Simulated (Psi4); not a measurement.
# InF (SMILES [F][In]) at B3LYP/def2-TZVP (core potential, sweep point 5)

What is the vertical singlet–triplet gap of InF at B3LYP/def2-TZVP (core potential, sweep point 5)? 

The results are computed with Psi4 1.11.

4 further runs of the same task are left out: 4 set aside as unsound or not needed.

## (1) Starting point

The species is InF (2 atoms), meant as a singlet with charge 0. SMILES: `[F][In]`. The coordinates come from a PBE0-D4/def2-TZVP relaxation.

Bond lengths: F1–In2 1.994 Å.

## (2) A single-point energy at B3LYP/def2-TZVP (core potential, sweep point 5)

Input file input.in:

```
memory 1600 MB

molecule mol {
  0 1
  F      0.00000000     0.00000000     0.03006554
  In     0.00000000     0.00000000     3.79755583
  units au
  symmetry c1
}

set {
  basis def2-TZVP
  reference rks
  puream true
  scf_type pk
  dft_radial_points 99
  dft_spherical_points 590
  d_convergence 1e-06
  e_convergence 1e-06
}

e_tot, wfn = energy('b3lyp', return_wfn=True)
print_variables()
```

The run is started by

```console
$ psi4 input.in input.out -n 1
```

input.out:

```text
[...]
    !!!  WARNING: ECP capability is in beta. Please check occupations closely.  !!!
[...]
  Running in c1 symmetry.
[...]
  Nuclear repulsion =   50.166021794843168
[...]
  Multiplicity = 1
[...]
  Nalpha       = 15
  Nbeta        = 15
[...]
    Number of basis functions: 81
[...]
   @RKS iter   1:  -289.95214769232348   -9.60763e-01   9.44148e-03 ADIIS/DIIS
[...]
   @RKS iter   8:  -290.15930776497476   -1.90124e-07   9.56636e-07 DIIS
[...]
    Orbital Energies [Eh]
    ---------------------
    Doubly Occupied:
       1A    -24.582151     2A     -4.668946     3A     -3.072978
       4A     -3.072978     5A     -3.064035     6A     -1.069370
       7A     -0.761585     8A     -0.761585     9A     -0.754351
      10A     -0.754351    11A     -0.749646    12A     -0.398759
      13A     -0.337123    14A     -0.337123    15A     -0.272934
[...]
  @RKS Final Energy:  -290.15930776497476
   => Energetics <=
    Nuclear Repulsion Energy =             50.1660217948431679
    One-Electron Energy =                -575.6431073839631836
    Two-Electron Energy =                 257.4361384098356780
    DFT Exchange-Correlation Energy =     -22.1183605856903576
    Empirical Dispersion Energy =           0.0000000000000000
    VV10 Nonlocal Energy =                  0.0000000000000000
    Total Energy =                       -290.1593077649747556
[...]
 Multipole Moments:
 ------------------------------------------------------------------------------------
     Multipole            Electronic (a.u.)      Nuclear  (a.u.)        Total (a.u.)
 ------------------------------------------------------------------------------------
 L = 1.  Multiply by 2.5417464519 to convert [e a0] to [Debye]
 Dipole X            :          0.0000062            0.0000000            0.0000062
 Dipole Y            :         -0.0000027            0.0000000           -0.0000027
 Dipole Z            :         19.1511114          -17.8711737            1.2799377
 Magnitude           :                                                    1.2799377
[...]
```

Wall time 7.2 s (1 thread of Intel Xeon at 2.70GHz, shared host); peak memory 0.52 GiB.

## (3) The triplet at the same level

Input file job.dat:

```
memory 1.6 GB

molecule m {
  0 3
  F      0.00000000     0.00000000     0.03006554
  In     0.00000000     0.00000000     3.79755583
  units au
  symmetry c1
}

set basis def2-TZVP
set reference uks
set puream true
set scf_type pk
set dft_radial_points 99
set dft_spherical_points 590
set d_convergence 1e-06
set e_convergence 1e-06
set maxiter 100

e_tot = energy("b3lyp")
print_variables()
```

The run is started by

```console
$ psi4 -i job.dat -o job.out -n 1
```

job.out:

```text
[...]
    !!!  WARNING: ECP capability is in beta. Please check occupations closely.  !!!
[...]
  Running in c1 symmetry.
[...]
  Nuclear repulsion =   50.166021794843168
[...]
  Multiplicity = 3
[...]
  Nalpha       = 16
  Nbeta        = 14
[...]
    Number of basis functions: 81
[...]
   @UKS iter   1:  -289.83846971748011   -8.47085e-01   8.54903e-03 DIIS/ADIIS
[...]
   @UKS iter  10:  -290.01395838024064   -3.75296e-08   4.58857e-07 DIIS
[...]
   @S^2 Observed:                2.003779857E+00
[...]
    Orbital Energies [Eh]
    ---------------------
    Alpha Occupied:
       1A    -24.650689     2A     -4.710324     3A     -3.116918
       4A     -3.109911     5A     -3.107155     6A     -1.133478
       7A     -0.802692     8A     -0.802312     9A     -0.798542
      10A     -0.793804    11A     -0.792712    12A     -0.461082
      13A     -0.391778    14A     -0.390466    15A     -0.334350
      16A     -0.142372
    Alpha Virtual:
      17A     -0.094325    18A     -0.029133    19A      0.064145
      20A      0.068742    21A      0.085294    22A      0.133002
      23A      0.137548    24A      0.142810    25A      0.169191
[...]
  @UKS Final Energy:  -290.01395838024064
   => Energetics <=
    Nuclear Repulsion Energy =             50.1660217948431679
    One-Electron Energy =                -574.2634660013491157
    Two-Electron Energy =                 256.1540744195951902
    DFT Exchange-Correlation Energy =     -22.0705885933298447
    Empirical Dispersion Energy =           0.0000000000000000
    VV10 Nonlocal Energy =                  0.0000000000000000
    Total Energy =                       -290.0139583802406378
[...]
 Multipole Moments:
 ------------------------------------------------------------------------------------
     Multipole            Electronic (a.u.)      Nuclear  (a.u.)        Total (a.u.)
 ------------------------------------------------------------------------------------
 L = 1.  Multiply by 2.5417464519 to convert [e a0] to [Debye]
 Dipole X            :          0.0000003            0.0000000            0.0000003
 Dipole Y            :         -0.0000001            0.0000000           -0.0000001
 Dipole Z            :         18.9600776          -17.8711737            1.0889039
 Magnitude           :                                                    1.0889039
[...]
```

Run time: 8.7 s. Hardware: 1 thread of Intel Xeon at 2.70GHz, shared host; peak memory 0.52 GiB.

## (4) Results

Level: B3LYP/def2-TZVP (core potential, sweep point 5).

| quantity | value |
| --- | --- |
| singlet: total energy | -290.15931 Eh |
| singlet: dipole moment | 3.25 D |
| singlet: HOMO energy | -7.43 eV |
| singlet: LUMO energy | -1.84 eV |
| singlet: HOMO–LUMO gap | 5.59 eV |
| triplet: total energy | -290.01396 Eh |
| triplet: dipole moment | 2.77 D |
| triplet: HOMO energy (highest over α and β) | -3.87 eV |
| triplet: ⟨S²⟩ | 2.004 |
| vertical energy of the triplet above the singlet | 3.955 eV |

What this shows: At this shape the triplet lies 3.96 eV (91 kcal/mol) above the singlet.
